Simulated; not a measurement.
**MoH5: from a guess to a relaxed structure**

Where does this trial cell of MoH5 go when cell and atoms are let free?

Method: DFT PBE, scalar-relativistic, plane waves, PAW.

3 further runs of the same task are left out: 2 that didn't finish, 1 set aside as unsound or not needed.

## 1. Starting point

The structure is tetragonal, space group I4/mmm (No. 139). The conventional cell has a = 3.976 Å, b = 3.976 Å, c = 6.504 Å, α = 90.00°, β = 90.00°, γ = 90.00°. Around H (site symmetry 4mm) lie 1 H at 1.33 Å and 1 Mo at 1.92 Å. Around H (site symmetry 4/mmm) lie 2 H at 1.33 Å. Around H (site symmetry mmm) lie 2 H at 1.99 Å and 2 Mo at 1.99 Å. Mo (site symmetry 4/mmm) has 6 H at 1.92 to 1.99 Å as nearest neighbours.

As a file:

```cif
data_structure
_symmetry_space_group_name_H-M 'P 1'
_symmetry_Int_Tables_number 1
_cell_length_a 4.2987
_cell_length_b 4.2987
_cell_length_c 4.2987
_cell_angle_alpha 124.914
_cell_angle_beta 124.914
_cell_angle_gamma 81.681
_cell_volume 51.40
loop_
_atom_site_label
_atom_site_type_symbol
_atom_site_fract_x
_atom_site_fract_y
_atom_site_fract_z
_atom_site_occupancy
H1 H 0.70419 0.70419 0.00000 1
H2 H 0.29581 0.29581 0.00000 1
H3 H 0.50000 0.50000 0.00000 1
H4 H 0.50000 0.00000 0.50000 1
H5 H 0.00000 0.50000 0.50000 1
Mo1 Mo 0.00000 0.00000 0.00000 1
```

Recipe of the guess: random cell by space group and Wyckoff sites (I4/mmm, No. 139). Its size is a rough estimate.

## 2. Probe: one point on a coarse mesh

Input file input.yaml:

```yaml
crystal:
  lattice:
    - [-1.9877849, 1.9877849, 3.25212501]
    - [1.9877849, -1.9877849, 3.25212501]
    - [1.9877849, 1.9877849, -3.25212501]
  atoms:
    - { symbol: H, position: [0.70418576, 0.70418576, 0.0] }
    - { symbol: H, position: [0.29581424, 0.29581424, 0.0] }
    - { symbol: H, position: [0.5, 0.5, 0.0] }
    - { symbol: H, position: [0.5, 0.0, 0.5] }
    - { symbol: H, position: [0.0, 0.5, 0.5] }
    - { symbol: Mo, position: [0.0, 0.0, 0.0] }
basis:
  ecutwfc: 420
kpoints:
  mp_grid: { grid: [6, 6, 6] }
hamiltonian:
  xc: pbe
scf:
  occupations: { method: gaussian, width: 0.1 }
  lower_state_search: "off"
output:
  forces: true
  stress: true
  eigenvalues: true
```

Run with:

```console
$ dft run input.yaml --threads 1 --pin off --max-ram 2560MiB --backend cpu --events-out ev --progress --plain --runs-dir out
```

Output, shortened:

```text
Warning: RAYON_NUM_THREADS=1 ignored (pool sized by the plan → 1); use --threads N
[...]
Pseudopotentials: kind: paw
Pseudopotential: H, paw, valence charge 1, recommended cutoff 420 eV (normal), H.paw
Pseudopotential: Mo, paw, valence charge 14, recommended cutoff 420 eV (normal), Mo.paw
Functional definition: PBE
[...]
Crystal: 6 atoms, lattice volume = 51.400 Å³
Basis set: ecut = 420 eV, 1007 PW (Γ), exchange–correlation on 60×60×60 points (8 copies of the dense FFT grid, shifted against one another)
Bands: 16, of which v1, the nominal top of the filled ones, is band 10 counted from 1 (9 counted from 0)
Symmetry: 16 space group operations
Space group: I4/mmm (ITA 139), of the structure as read, at distance tolerance 3.7e-5 Å
[...]
--- Forces (eV/Å), atoms counted from 1 ---
  atom   1  H     -0.00000000     0.00000000    -0.44291674
  atom   2  H      0.00000000     0.00000000     0.44291674
  atom   3  H     -0.00000000     0.00000000     0.00000000
  atom   4  H     -0.00000000     0.00000000     0.00000000
  atom   5  H      0.00000000    -0.00000000    -0.00000000
  atom   6  Mo     0.00000000     0.00000000     0.00000000
[...]
--- Stress (GPa, compression-positive) ---
      -15.261285       0.000000       0.000000
        0.000000     -15.261285       0.000000
        0.000000       0.000000     -19.736282
  P = ⅓ Tr σ = -16.7530 GPa (-167.530 kbar)
--- Band table (eV; the first three rows and the last of 30) ---
  k-point 0: bands = ["-56.1945", "-30.2493", "-30.2493", "-30.1179", "-3.5017", "0.8516", "2.0261", "4.7886", "4.8559", "4.8559", "5.2766", "6.4614", "12.1261", "12.9342", "12.9342", "13.0793"]
[...]
```

Run time: 1.5 s. Hardware: 1 thread of Arm Neoverse V1, shared host; peak memory 0.3 GiB.

Read-out: pressure -16.8 GPa, largest force 0.44 eV/Å, gap on this mesh none (metal). A cheap, loose relaxation comes first.

(Part 1 of 4 ends here.)
